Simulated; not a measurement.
# BF2H2N: the cost of one run

Computed with an electronic-structure code, driven from Python. Level of theory: PBE0/def2-SVPD.

## (1) The structure

Bond lengths: N1–B2 1.459 Å, B2–F3 1.457 Å, B2–F4 1.517 Å, N1–H5 1.054 Å, N1–H6 1.072 Å. Angles: N1–B2–F3 119.8°, N1–B2–F4 118.3°, F3–B2–F4 121.8°, B2–N1–H5 111.2°, B2–N1–H6 111.0°, H5–N1–H6 106.1°.

No structure file is read: the coordinates are typed or built in the script.

## (2) Script

Contents of field_bf2h2n.py:

```python
"""Response of BF2H2N to a pair of distant point charges."""

import dft
import numpy as np

mol = (
    dft.Crystal.molecule()
    .atom("N", [-0.4781, 0.6475, -0.2813])
    .atom("B", [0.0917, -0.6357, 0.1156])
    .atom("F", [-0.693, -1.8545, -0.033])
    .atom("F", [1.5154, -0.6608, 0.6376])
    .atom("H", [0.1047, 1.1088, -1.0289])
    .atom("H", [-0.4986, 1.3307, 0.5439])
)

model = (
    mol.calculation()
    .basis(gaussian="def2-SVPD")
    .functional("PBE0")
    .forces()
)
# charges +q and -q at -R and +R make a nearly even field 2 k q / R^2 at the centre
centre = np.mean([site.position_ang for site in mol.cartesian_sites], axis=0)
field = 2 * 14.399645 * 4.0 / 40.0 ** 2


def dipole(axis, sign):
    arm = 40.0 * np.eye(3)[axis]
    pair = [{"charge": sign * 4.0, "position_ang": (centre - arm).tolist()}, {"charge": -sign * 4.0, "position_ang": (centre + arm).tolist()}]
    deck = model.input().set(dft.key.basis.gaussian.point_charges, pair)
    return np.array(dft.Session.from_dict(deck).plan().execute().report["charge_distribution"]["dipole_moment_e_ang"])


print(f"field {field:.4f} V/A")
alpha = np.array([(dipole(axis, 1) - dipole(axis, -1)) / (2 * field) * 14.399645 for axis in range(3)])
print("polarisability tensor (A^3)")
print(np.array2string(alpha, precision=3, suppress_small=True))
print(f"mean {np.trace(alpha) / 3:.3f} A^3 = {np.trace(alpha) / 3 / 0.14818471:.2f} bohr^3")
```

## (3) The calls as engine input

The package turns the script's settings into the engine's input (first run):

```yaml
crystal:
  periodic: [false, false, false]
  atoms:
    - { symbol: "N", position_ang: [-0.4781, 0.6475, -0.2813] }
    - { symbol: B, position_ang: [0.0917, -0.6357, 0.1156] }
    - { symbol: F, position_ang: [-0.693, -1.8545, -0.033] }
    - { symbol: F, position_ang: [1.5154, -0.6608, 0.6376] }
    - { symbol: H, position_ang: [0.1047, 1.1088, -1.0289] }
    - { symbol: H, position_ang: [-0.4986, 1.3307, 0.5439] }
basis:
  gaussian:
    orbitals: def2-SVPD
    point_charges:
      - { charge: 4.0, position_ang: [-39.992983333333335, -0.010666666666666713, -0.00768333333333332] }
      - { charge: -4.0, position_ang: [40.007016666666665, -0.010666666666666713, -0.00768333333333332] }
hamiltonian:
  xc: pbe0
output:
  forces: true
```

## (4) Launch

Started as:

```bash
$ python field_bf2h2n.py
```

What time and memory should one allow on 1 thread of Arm Neoverse V2, shared host?

About 14 s, with a peak of 0.24 GiB.
